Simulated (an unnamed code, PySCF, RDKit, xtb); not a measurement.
**C4H12N2Si: ranking a sample of isomers**

A sample of isomers of C4H12N2Si is drawn. Aim: find which of them has the lowest free energy at 298.15 K, then its properties. The sample is small against all isomers, and the most stable one of this formula need not be in it.

Plan: many cheap relaxations first (GFN2-xTB), then density-functional screening, relaxation at B3LYP-D3(BJ)/def2-SVP, vibrations (at GFN2-xTB) and a final energy. The numbers are computed, not measured.

## 1. Possible bonding patterns

Isomers were taken from a list of plausible structures; this is a sample, not all of them. That gives 14 candidates.

| label | SMILES | spin |
| --- | --- | --- |
| c019 | C=CN(CC)N[SiH3] | singlet |
| c029 | C/C=N\[SiH2]N(C)C | singlet |
| c093 | CC/N=C/CN[SiH3] | singlet |
| c241 | NC[C@@H]1CCN[SiH2]1 | singlet |
| c316 | CC(C)/C=N\N[SiH3] | singlet |
| c471 | N[SiH2]NC1CCC1 | singlet |
| c597 | CN[C@@H]1CCN[SiH2]1 | singlet |
| c602 | C=C[C@H](C)N[SiH2]N | singlet |
| c733 | [SiH3]NN1CCCC1 | singlet |
| c755 | C[Si@@H]1CNCCN1 | singlet |
| c898 | CC/C(C)=N\N[SiH3] | singlet |
| c902 | CCN1CCN[SiH2]1 | singlet |
| c918 | C=NC[SiH2]N(C)C | singlet |
| c970 | C[Si](N)(N)C1CC1 | singlet |

Candidates are built by distance geometry, with a force field where one applies, in up to four conformers (letters a to d).

## 2. First filter: tight binding

All 50 starts are relaxed the same way. One of them, c602d (taken from a list of plausible isomers, embedded by distance geometry and MMFF94), in full:

Contents of start.xyz:

```xyz
19
c602d
C     -2.193373    -0.188892     2.566931
C     -1.493595     0.734018     1.862029
C     -1.693348     1.069159     0.392851
C     -2.892241     0.459898    -0.349187
N     -0.415902     0.948567    -0.326701
N      1.593168     0.215675    -1.728279
Si     0.476630    -0.442939    -0.624919
H     -1.986757    -0.300956     3.568891
H     -3.009263    -0.773858     2.114104
H     -0.742909     1.297926     2.364665
H     -1.894319     2.164283     0.371020
H     -2.952338     0.820085    -1.376332
H     -2.755724    -0.635404    -0.363238
H     -3.795653     0.673993     0.158479
H     -0.562290     1.398336    -1.300928
H      1.219580    -0.897161     0.607526
H     -0.362784    -1.437108    -1.350735
H      2.349247    -0.457573    -1.853675
H      2.029726     0.995013    -1.205345
```

Command:

```
xtb start.xyz --gfn 2 --opt
```

Standard output (excerpt; [...] marks lines left out):

```text
* xtb version 6.7.1
[...]
          :  # basis functions                  46          :
[...]
          :  # electrons                        42          :
[...]
          :  Hamiltonian                  GFN2-xTB          :
[...]
          :  net charge                          0          :
          :  unpaired electrons                  0          :
[...]
   *** convergence criteria satisfied after 12 iterations ***
[...]
   *** GEOMETRY OPTIMIZATION CONVERGED AFTER 12 ITERATIONS ***
[...]
   *** convergence criteria satisfied after 3 iterations ***
[...]
         ::                     SUMMARY                     ::
         :::::::::::::::::::::::::::::::::::::::::::::::::::::
         :: total energy             -22.261377043694 Eh    ::
         :: gradient norm              0.000775980143 Eh/a0 ::
         :: HOMO-LUMO gap              4.259400743722 eV    ::
         ::.................................................::
         :: SCC energy               -22.584044810995 Eh    ::
         :: -> isotropic ES            0.037103418409 Eh    ::
         :: -> anisotropic ES          0.008978811465 Eh    ::
         :: -> anisotropic XC          0.011009384892 Eh    ::
         :: -> dispersion             -0.013777129616 Eh    ::
         :: repulsion energy           0.322667767301 Eh    ::
         :: add. restraining           0.000000000000 Eh    ::
         :: total charge              -0.000000000000 e     ::
         :::::::::::::::::::::::::::::::::::::::::::::::::::::
[...]
        21        2.0000           -0.3577975              -9.7362 (HOMO)
        22                         -0.2012674              -5.4768 (LUMO)
[...]
          | TOTAL ENERGY              -22.261377043694 Eh   |
          | GRADIENT NORM               0.000775980143 Eh/α |
          | HOMO-LUMO GAP               4.259400743722 eV   |
           -------------------------------------------------
[...]
```

## 3. What the search left

50 of the 50 relaxations converged; 3 ended on a minimum already found. 47 distinct structures remain, the lowest 22 here:

| label | start | SMILES after | spin | energy (kcal/mol) |
| --- | --- | --- | --- | --- |
| c902b | drawn | CCN1CCN[SiH2]1 | singlet | 0.0 |
| c902d | drawn | CCN1CCN[SiH2]1 | singlet | 0.6 |
| c902a | drawn | CCN1CCN[SiH2]1 | singlet | 0.9 |
| c471a | drawn | N[SiH2]NC1CCC1 | singlet | 16.3 |
| c471c | drawn | N[SiH2]NC1CCC1 | singlet | 16.3 |
| c471b | drawn | N[SiH2]NC1CCC1 | singlet | 17.9 |
| c471d | drawn | N[SiH2]NC1CCC1 | singlet | 18.2 |
| c029d | drawn | C/C=N\[SiH2]N(C)C | singlet | 20.7 |
| c029a | drawn | C/C=N\[SiH2]N(C)C | singlet | 20.7 |
| c029c | drawn | C/C=N\[SiH2]N(C)C | singlet | 21.8 |
| c029b | drawn | C/C=N\[SiH2]N(C)C | singlet | 22.7 |
| c597c | drawn | CN[C@@H]1CCN[SiH2]1 | singlet | 26.6 |
| c597a | drawn | CN[C@@H]1CCN[SiH2]1 | singlet | 26.8 |
| c597b | drawn | CN[C@@H]1CCN[SiH2]1 | singlet | 26.9 |
| c241b | drawn | NC[C@@H]1CCN[SiH2]1 | singlet | 27.1 |
| c733a | drawn | [SiH3]NN1CCCC1 | singlet | 27.6 |
| c733c | drawn | [SiH3]NN1CCCC1 | singlet | 27.7 |
| c733b | drawn | [SiH3]NN1CCCC1 | singlet | 27.7 |
| c597d | drawn | CN[C@@H]1CCN[SiH2]1 | singlet | 27.7 |
| c241a | drawn | NC[C@@H]1CCN[SiH2]1 | singlet | 28.2 |
| c241c | drawn | NC[C@@H]1CCN[SiH2]1 | singlet | 28.3 |
| c241d | drawn | NC[C@@H]1CCN[SiH2]1 | singlet | 28.5 |

## 4. Second filter: single points

A choice of the minima (the low ones first, few conformers of a pattern, up to a cap) and the lowest that fell apart get a single point at r2SCAN-D4/def2-SVP on the tight-binding geometry, and one at HF/STO-3G for comparison. The lowest singlets are also tried as triplets at the same geometry (label ending in t). Within 30 kcal/mol but not screened, among others: c902a, c471b, c471d, c029c, c029b, c597b, c733b, c597d, c241c, c241d. The first, c902b:

Contents of input.yaml:

```yaml
basis:
  gaussian:
    orbitals: def2-SVP
crystal:
  periodic: [false, false, false]
  atoms:
    - {symbol: C, position_ang: [-2.702125, 0.493016, -1.675510]}
    - {symbol: C, position_ang: [-1.503665, 1.334503, -1.230650]}
    - {symbol: C, position_ang: [-0.244564, -0.265694, 0.147805]}
    - {symbol: C, position_ang: [0.332912, -0.313512, 1.560419]}
    - {symbol: N, position_ang: [-0.976985, 0.976223, 0.054370]}
    - {symbol: N, position_ang: [-0.677388, 0.271875, 2.415620]}
    - {symbol: Si, position_ang: [-1.612949, 1.449085, 1.578046]}
    - {symbol: H, position_ang: [-3.083538, 0.857972, -2.625958]}
    - {symbol: H, position_ang: [-2.416650, -0.549155, -1.795065]}
    - {symbol: H, position_ang: [-3.490674, 0.555136, -0.929725]}
    - {symbol: H, position_ang: [-0.704263, 1.248811, -1.978734]}
    - {symbol: H, position_ang: [-1.806958, 2.383266, -1.174348]}
    - {symbol: H, position_ang: [-0.897079, -1.135292, -0.012249]}
    - {symbol: H, position_ang: [0.549580, -0.290887, -0.606881]}
    - {symbol: H, position_ang: [1.275153, 0.250993, 1.596231]}
    - {symbol: H, position_ang: [0.540256, -1.344594, 1.866212]}
    - {symbol: H, position_ang: [-0.392357, 0.372971, 3.374263]}
    - {symbol: H, position_ang: [-1.306786, 2.874784, 1.746764]}
    - {symbol: H, position_ang: [-3.018688, 1.163586, 1.891402]}
hamiltonian:
  xc: r2scan
  dispersion: d4
scf:
  lower_state_search: off
```

Command:

```
dft run input.yaml --threads 4 --pin off --max-ram 7830MiB --events-out events.jsonl --progress --plain --runs-dir runs
```

Standard output (excerpt; [...] marks lines left out):

```text
Warning: RAYON_NUM_THREADS=4 ignored (pool sized by the plan → 4); use --threads N
Functional definition: r2SCAN
  name "r2SCAN"
[...]
1868 factors; their error is unknown
[...]
mean field -15188.99664926 eV, -558.1853313885 hartree, gradient 4.9e-6 eV, S^2 0.000000; 0 other end points of the search recorded, 0 dependent functions left out
reference -15188.99666192 eV, -558.1853318540 hartree; 32, 32 occupied and 130, 130 virtual orbitals, 1868 factors
Total energy: -15189.12717910 eV, -558.1901282716 hartree
Checks for a lower state left out: stability, starts, cluster_reference, orbital_swaps, neighbouring_geometries, increment
```

Wall time 3 s (4 threads of Arm Neoverse V1, shared host); peak memory 0.23 GiB.

Relative energies in kcal/mol, each column from its lowest structure that stays in one piece:

| label | SMILES | spin | GFN2-xTB | HF/STO-3G | r2SCAN-D4/def2-SVP |
| --- | --- | --- | --- | --- | --- |
| c902d | CCN1CCN[SiH2]1 | singlet | 0.6 | 0.0 | 0.0 |
| c902b | CCN1CCN[SiH2]1 | singlet | 0.0 | 0.1 | 0.6 |
| c471c | N[SiH2]NC1CCC1 | singlet | 16.3 | 15.4 | 5.1 |
| c602c | C=C[C@H](C)N[SiH2]N | singlet | 29.6 | 40.5 | 5.3 |
| c602d | C=C[C@H](C)N[SiH2]N | singlet | 29.3 | 43.8 | 6.6 |
| c471a | N[SiH2]NC1CCC1 | singlet | 16.3 | 18.3 | 7.7 |
| c241b | NC[C@@H]1CCN[SiH2]1 | singlet | 27.1 | 10.8 | 8.4 |
| c241a | NC[C@@H]1CCN[SiH2]1 | singlet | 28.2 | 11.5 | 8.6 |
| c029d | C/C=N\[SiH2]N(C)C | singlet | 20.7 | 34.7 | 14.8 |
| c029a | C/C=N\[SiH2]N(C)C | singlet | 20.7 | 35.9 | 14.8 |
| c597c | CN[C@@H]1CCN[SiH2]1 | singlet | 26.6 | 14.7 | 15.3 |
| c597a | CN[C@@H]1CCN[SiH2]1 | singlet | 26.8 | 13.3 | 16.7 |
| c733a | [SiH3]NN1CCCC1 | singlet | 27.6 | 21.9 | 34.6 |
| c733c | [SiH3]NN1CCCC1 | singlet | 27.7 | 24.8 | 37.1 |
| c902dt | CCN1CCN[SiH2]1 | triplet | – | – | 124.7 |
| c471ct | N[SiH2]NC1CCC1 | triplet | – | – | 143.7 |

Measured from c902d, GFN2-xTB misplaces c602c by 24 kcal/mol against r2SCAN-D4/def2-SVP, so minima dropped on its energies alone could hide the lowest isomer.

## 5. Refinement at B3LYP-D3(BJ)/def2-SVP

6 candidates are relaxed at B3LYP-D3(BJ)/def2-SVP (chosen among the lowest in one piece, one conformer a pattern). The first, c902d:

Contents of input.yaml:

```yaml
crystal:
  periodic: [false, false, false]
  atoms:
    - symbol: C
      position_ang: [-1.825271, 1.470810, -1.478195]
    - symbol: C
      position_ang: [-1.709385, 0.369036, -0.438367]
    - symbol: C
      position_ang: [-0.286110, -0.577716, 1.283272]
    - symbol: C
      position_ang: [1.117286, -0.401450, 1.855027]
    - symbol: "N"
      position_ang: [-0.424657, 0.376919, 0.207281]
    - symbol: "N"
      position_ang: [1.964810, -0.094308, 0.723644]
    - symbol: Si
      position_ang: [1.097057, 0.732794, -0.510833]
    - symbol: H
      position_ang: [-1.623133, 2.435284, -1.020829]
    - symbol: H
      position_ang: [-2.827993, 1.482155, -1.899484]
    - symbol: H
      position_ang: [-1.107714, 1.311993, -2.278783]
    - symbol: H
      position_ang: [-1.901379, -0.608903, -0.913103]
    - symbol: H
      position_ang: [-2.482799, 0.512237, 0.330922]
    - symbol: H
      position_ang: [-0.417346, -1.606299, 0.914421]
    - symbol: H
      position_ang: [-1.049551, -0.394446, 2.048568]
    - symbol: H
      position_ang: [1.117789, 0.409414, 2.596859]
    - symbol: H
      position_ang: [1.457431, -1.317759, 2.349409]
    - symbol: H
      position_ang: [2.913683, 0.125490, 0.973145]
    - symbol: H
      position_ang: [1.229214, 2.192480, -0.597326]
    - symbol: H
      position_ang: [1.460081, 0.080662, -1.774883]
basis:
  gaussian:
    orbitals: def2-SVP
hamiltonian:
  xc: {name: B3LYP}
  dispersion: d3bj
scf:
  lower_state_search: off
relax:
  f_tol: 0.006
```

Command:

```
dft run input.yaml --threads 4 --pin off --max-ram 7830MiB --events-out events.jsonl --progress --plain --runs-dir runs
```

Standard output:

```text
Warning: RAYON_NUM_THREADS=4 ignored (pool sized by the plan → 4); use --threads N
The last accepted step is kept in runs//last_step.txt (removed where the run ends without a failure and the disk answers)
Functional definition: B3LYP
  name "B3LYP"
  parameter a0 = 0.2
  parameter ax = 0.72
  parameter ac = 0.81
  exchange = (1 - a0 - ax)*slater_x + ax*b88_x + a0*exact_x
  correlation = (1 - ac)*vwn_rpa_c + ac*lyp_c
these checks for a lower state are left out or cut short: stability, starts, cluster_reference, orbital_swaps, neighbouring_geometries, increment
1820 factors; integrals over basis functions are off by at most 5.8e-4 eV
mean field evaluation 1: about -15181.3173 eV, gradient 7.6e1 eV
mean field evaluation 2: about -15165.7406 eV, gradient 1.1e2 eV
mean field evaluation 4: about -15194.6442 eV, gradient 5.7e0 eV
mean field evaluation 8: about -15194.7463 eV, gradient 6.5e-2 eV
mean field evaluation 16: about -15194.7463 eV, gradient 3.9e-6 eV
mean field -15194.74627586 eV, -558.3966262688 hartree, gradient 4.0e-6 eV, S^2 0.000000; 0 other end points of the search recorded, 0 dependent functions left out
the calculation of the forces begins
reference -15194.74657067 eV, -558.3966371031 hartree; 32, 32 occupied and 130, 130 virtual orbitals, 1820 factors
relax step   1: F+E_penalty+E_count = -15195.59482419 eV  Δ(F+E_penalty+E_count) = +0.000e0 eV  max|allowed force component| = 7.005e-1 eV/Å  Δτ_max = 0.0000 Å  (15 SCF iters, accepted)
these checks for a lower state are left out or cut short: stability, starts, cluster_reference, orbital_swaps, neighbouring_geometries, increment
1820 factors; integrals over basis functions are off by at most 6.2e-4 eV
mean field -15194.88676297 eV, -558.4017890750 hartree, gradient 2.2e-6 eV, S^2 0.000000; 0 other end points of the search recorded, 0 dependent functions left out
the calculation of the forces begins
reference -15194.88706071 eV, -558.4018000169 hartree; 32, 32 occupied and 130, 130 virtual orbitals, 1820 factors
relax step   2: F+E_penalty+E_count = -15195.72383558 eV  Δ(F+E_penalty+E_count) = -1.290e-1 eV  max|allowed force component| = 3.068e-1 eV/Å  Δτ_max = 0.0997 Å  (18 SCF iters, accepted)
these checks for a lower state are left out or cut short: stability, starts, cluster_reference, orbital_swaps, neighbouring_geometries, increment
1820 factors; integrals over basis functions are off by at most 6.4e-4 eV
mean field evaluation 32: about -15194.9028 eV, gradient 1.7e-6 eV
mean field -15194.90279029 eV, -558.4023780682 hartree, gradient 1.7e-6 eV, S^2 0.000000; 0 other end points of the search recorded, 0 dependent functions left out
the calculation of the forces begins
reference -15194.90308882 eV, -558.4023890390 hartree; 32, 32 occupied and 130, 130 virtual orbitals, 1820 factors
relax step   3: F+E_penalty+E_count = -15195.73692969 eV  Δ(F+E_penalty+E_count) = -1.309e-2 eV  max|allowed force component| = 9.902e-2 eV/Å  Δτ_max = 0.0420 Å  (19 SCF iters, accepted)
[... 5 lines left out ...]
relax step   4: F+E_penalty+E_count = -15195.73806883 eV  Δ(F+E_penalty+E_count) = -1.139e-3 eV  max|allowed force component| = 2.182e-2 eV/Å  Δτ_max = 0.0175 Å  (14 SCF iters, accepted)
[... 5 lines left out ...]
relax step   5: F+E_penalty+E_count = -15195.73852440 eV  Δ(F+E_penalty+E_count) = -4.556e-4 eV  max|allowed force component| = 4.595e-2 eV/Å  Δτ_max = 0.0276 Å  (18 SCF iters, accepted)
[... 5 lines left out ...]
relax step   6: F+E_penalty+E_count = -15195.73901385 eV  Δ(F+E_penalty+E_count) = -4.894e-4 eV  max|allowed force component| = 1.750e-2 eV/Å  Δτ_max = 0.0257 Å  (19 SCF iters, accepted)
[... 5 lines left out ...]
relax step   7: F+E_penalty+E_count = -15195.73913277 eV  Δ(F+E_penalty+E_count) = -1.189e-4 eV  max|allowed force component| = 3.839e-2 eV/Å  Δτ_max = 0.0189 Å  (19 SCF iters, accepted)
[... 6 lines left out ...]
relax step   8: F+E_penalty+E_count = -15195.73925476 eV  Δ(F+E_penalty+E_count) = -1.220e-4 eV  max|allowed force component| = 9.513e-3 eV/Å  Δτ_max = 0.0152 Å  (13 SCF iters, accepted)
[... 5 lines left out ...]
relax step   9: F+E_penalty+E_count = -15195.73928782 eV  Δ(F+E_penalty+E_count) = -3.306e-5 eV  max|allowed force component| = 9.042e-3 eV/Å  Δτ_max = 0.0082 Å  (12 SCF iters, accepted)
these checks for a lower state are left out or cut short: stability, starts, cluster_reference, orbital_swaps, neighbouring_geometries, increment
1820 factors; integrals over basis functions are off by at most 6.2e-4 eV
mean field -15194.90435651 eV, -558.4024356258 hartree, gradient 2.6e-6 eV, S^2 0.000000; 0 other end points of the search recorded, 0 dependent functions left out
the calculation of the forces begins
reference -15194.90465439 eV, -558.4024465724 hartree; 32, 32 occupied and 130, 130 virtual orbitals, 1820 factors
relax step  10: F+E_penalty+E_count = -15195.73930082 eV  Δ(F+E_penalty+E_count) = -1.300e-5 eV  max|allowed force component| = 2.977e-3 eV/Å  Δτ_max = 0.0018 Å  (12 SCF iters, accepted)
Total energy: -15195.73959869 eV, -558.4331302096 hartree
Atom 0 at    -1.851522     1.502337    -1.460811 Å, force    -0.000591     0.000564    -0.000930 eV/Å
Atom 1 at    -1.716344     0.358424    -0.462018 Å, force     0.000477     0.000881    -0.000105 eV/Å
Atom 2 at    -0.274417    -0.594722     1.297789 Å, force     0.000144     0.001478    -0.000120 eV/Å
Atom 3 at     1.123081    -0.378854     1.892544 Å, force     0.002199    -0.000110    -0.000183 eV/Å
Atom 4 at    -0.435609     0.367065     0.212517 Å, force     0.001032    -0.002696    -0.000706 eV/Å
Atom 5 at     2.001449    -0.091141     0.759256 Å, force    -0.001845    -0.002779    -0.000356 eV/Å
Atom 6 at     1.120572     0.697800    -0.516949 Å, force    -0.002977     0.001823     0.000480 eV/Å
Atom 7 at    -1.716764     2.474129    -0.960925 Å, force    -0.000071    -0.000824    -0.000007 eV/Å
Atom 8 at    -2.842701     1.490026    -1.939242 Å, force    -0.000221     0.000467    -0.000486 eV/Å
Atom 9 at    -1.099768     1.425929    -2.265094 Å, force    -0.000934    -0.000093     0.000936 eV/Å
Atom 10 at    -1.897766    -0.609528    -0.982148 Å, force     0.000272     0.000569     0.000220 eV/Å
Atom 11 at    -2.518972     0.443741     0.295798 Å, force     0.000646     0.000030    -0.000576 eV/Å
Atom 12 at    -0.372817    -1.641916     0.935026 Å, force    -0.000327     0.000455    -0.000091 eV/Å
Atom 13 at    -1.052810    -0.447143     2.068896 Å, force     0.000304    -0.000240    -0.000483 eV/Å
Atom 14 at     1.085128     0.453950     2.624999 Å, force    -0.000121    -0.000071     0.000096 eV/Å
Atom 15 at     1.448204    -1.281642     2.438492 Å, force     0.000020     0.000147     0.000544 eV/Å
Atom 16 at     2.969191     0.099823     0.991353 Å, force     0.001769     0.000897     0.001428 eV/Å
Atom 17 at     1.385652     2.160122    -0.699631 Å, force     0.000104     0.000849     0.000195 eV/Å
Atom 18 at     1.348227     0.069993    -1.859107 Å, force     0.000119    -0.001347     0.000146 eV/Å
Dipole moment:    -0.009329    -0.014195     0.154988 e Å
Checks for a lower state left out: stability, starts, cluster_reference, orbital_swaps, neighbouring_geometries, increment
```

Run time: 33 s. Hardware: 4 threads of Arm Neoverse V1, shared host; peak memory 0.46 GiB.

Energy change by step (eV): 0.0000, -0.1290, -0.1421, -0.1432, -0.1437, -0.1442, -0.1443, -0.1444, -0.1445, -0.1445.

After the run. Some bond lengths: C1–C2 1.525 Å, C3–C4 1.534 Å, C2–N5 1.448 Å, C3–N5 1.459 Å, C4–N6 1.462 Å, N5–Si7 1.750 Å, N6–Si7 1.740 Å, C1–H8 1.101 Å, C1–H9 1.101 Å, C1–H10 1.104 Å, C2–H11 1.114 Å, C2–H12 1.107 Å, C3–H13 1.113 Å, C3–H14 1.106 Å, C4–H15 1.110 Å, C4–H16 1.104 Å. Some angles: C1–C2–N5 112.3°, C3–C4–N6 105.9°, C4–C3–N5 107.2°, C2–N5–C3 116.1°, C2–N5–Si7 126.4°, C3–N5–Si7 109.7°, C4–N6–Si7 110.7°, N5–Si7–N6 93.4°, C1–C2–H11 109.4°, C1–C2–H12 109.0°.

[end of part 1 of 3]
